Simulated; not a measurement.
Write a Python script for the Python package of the program (0.2.0) that makes harmonic frequencies at the relaxed geometry of CH₂F₃Sb, SMILES [F][SbH][CH](F)F. Settings (for the species named): PBE0, def2-SVP basis, multiplicity 1.

```json
{"atom": "F", "x (Å)": "-1.5228", "y (Å)": "-1.1578", "z (Å)": "1.2605"}
{"atom": "Sb", "x (Å)": "-1.2036", "y (Å)": "0.6742", "z (Å)": "0.4440"}
{"atom": "C", "x (Å)": "0.4565", "y (Å)": "-0.0997", "z (Å)": "-0.6734"}
{"atom": "F", "x (Å)": "0.1095", "y (Å)": "-0.8616", "z (Å)": "-1.7158"}
{"atom": "F", "x (Å)": "1.2441", "y (Å)": "0.9415", "z (Å)": "-1.1666"}
{"atom": "H", "x (Å)": "-0.1652", "y (Å)": "1.1570", "z (Å)": "1.7899"}
{"atom": "H", "x (Å)": "1.1427", "y (Å)": "-0.7216", "z (Å)": "0.0156"}
```

The script, `run_freq.py`:
```python
"""Harmonic frequencies of CH2F3Sb at its relaxed geometry."""

import itertools

import dft as az
from ase import Atoms
from ase.data import atomic_numbers, covalent_radii
from ase.thermochemistry import IdealGasThermo
import numpy as np

BASIS = "def2-SVP"
XC = "pbe0"

GEOMETRY = """
F    -1.52280   -1.15780    1.26050
Sb   -1.20360    0.67420    0.44400
C     0.45650   -0.09970   -0.67340
F     0.10950   -0.86160   -1.71580
F     1.24410    0.94150   -1.16660
H    -0.16520    1.15700    1.78990
H     1.14270   -0.72160    0.01560
"""

geometry = az.Crystal.molecule()
for line in GEOMETRY.strip().splitlines():
    symbol, *xyz = line.split()
    geometry = geometry.atom(symbol, [float(v) for v in xyz])

setup = geometry.calculation().basis(gaussian=BASIS).functional(XC)
symbols = [site.symbol for site in geometry.cartesian_sites]
start = np.array([site.position_ang for site in geometry.cartesian_sites], dtype=float)
summary = setup.relax(force_tolerance=0.003, max_steps=100).run(threads=1).report
end = np.array(summary["positions_ang"])

# pairs closer than 1.2 times the sum of covalent radii, before or after
radius = [covalent_radii[atomic_numbers[s]] for s in symbols]
span = lambda where, i, j: np.linalg.norm(where[i] - where[j])
bonded = [(i, j) for i, j in itertools.combinations(range(len(symbols)), 2) if min(span(start, i, j), span(end, i, j)) < 1.2 * (radius[i] + radius[j])]
print("pair        before    after (A)")
for i, j in bonded:
    print(f"{symbols[i]}{i}-{symbols[j]}{j}".ljust(10), f"{span(start, i, j):8.4f} {span(end, i, j):8.4f}")
for first, second in list(itertools.combinations(bonded, 2)):
    shared = set(first) & set(second)
    if shared and symbols[(j := shared.pop())] != "H":
        i, k = sorted((set(first) | set(second)) - {j})
        u, v = end[i] - end[j], end[k] - end[j]
        angle = np.degrees(np.arccos(np.clip(u @ v / np.linalg.norm(u) / np.linalg.norm(v), -1, 1)))
        print(f"final angle {symbols[i]}{i}-{symbols[j]}{j}-{symbols[k]}{k}: {angle:.2f} deg")

# same settings at the minimum
minimum = az.Crystal.molecule()
for symbol, place in zip(symbols, end):
    minimum = minimum.atom(symbol, place.tolist())
vibrating = (
    minimum.calculation()
    .basis(gaussian=BASIS)
    .functional(XC)
    .phonons(temperatures=(200, 600, 100))
)
vib = vibrating.run(threads=1).report["vibrations"]
sums = vib["harmonic_sums"]
modes = [m["omega_inv_cm"] for m in sums["modes_at_gamma"] if m["rigid_motion"] == "no"]
print("frequencies (1/cm):", " ".join(f"{w:.0f}" for w in modes))
print("imaginary modes:", sum(w < 0 for w in modes), " zero-point energy:", round(sums["zero_point_energy_ev"], 4), "eV")
# rigid rotor and ideal gas, symmetry number taken as one
gas = IdealGasThermo(vib_energies=[w / 8065.544 for w in modes if w > 0], geometry="linear" if len(modes) == 3 * len(symbols) - 5 else "nonlinear",
                     atoms=Atoms(symbols, positions=end), symmetrynumber=1, spin=0.0)
print(f"H(298 K) - E = {gas.get_enthalpy(298.15, verbose=False):.4f} eV")
print(f"S(298 K, 1 bar) = {96485.33 * gas.get_entropy(298.15, 1e5, verbose=False):.1f} J/(mol K) with symmetry number 1")
```

```console
$ python run_freq.py
pair        before    after (A)
F0-Sb1       2.0310   1.9457
Sb1-C2       2.1456   2.2139
Sb1-H5       1.7671   1.7235
C2-F3        1.3370   1.3479
C2-F4        1.3956   1.3517
C2-H6        1.1543   1.1047
final angle F0-Sb1-C2: 92.23 deg
final angle F0-Sb1-H5: 94.19 deg
final angle C2-Sb1-H5: 89.49 deg
final angle Sb1-C2-F3: 109.99 deg
final angle Sb1-C2-F4: 108.56 deg
final angle Sb1-C2-H6: 111.57 deg
final angle F3-C2-F4: 108.36 deg
final angle F3-C2-H6: 108.83 deg
final angle F4-C2-H6: 109.47 deg
frequencies (1/cm): 50 102 212 233 535 572 626 667 688 1138 1155 1265 1373 1947 3088
imaginary modes: 0  zero-point energy: 0.8463 eV
H(298 K) - E = 1.0428 eV
S(298 K, 1 bar) = 351.0 J/(mol K) with symmetry number 1
```

Notes:
- The frequencies are harmonic and unscaled, in a modest basis. The result belongs to the one conformer reached from this start, and soft torsions count as harmonic oscillators.
- def2 sets replace the cores of elements past krypton by effective core potentials.
- The entropy takes a symmetry number of 1; a symmetric molecule's is lower by R ln(sigma).
- Timing: 2.9 min on 1 thread of Arm Neoverse V1, on a shared host, peak memory 0.33 GiB.

(Lines on the test bed's own set-up are left out of the output.)
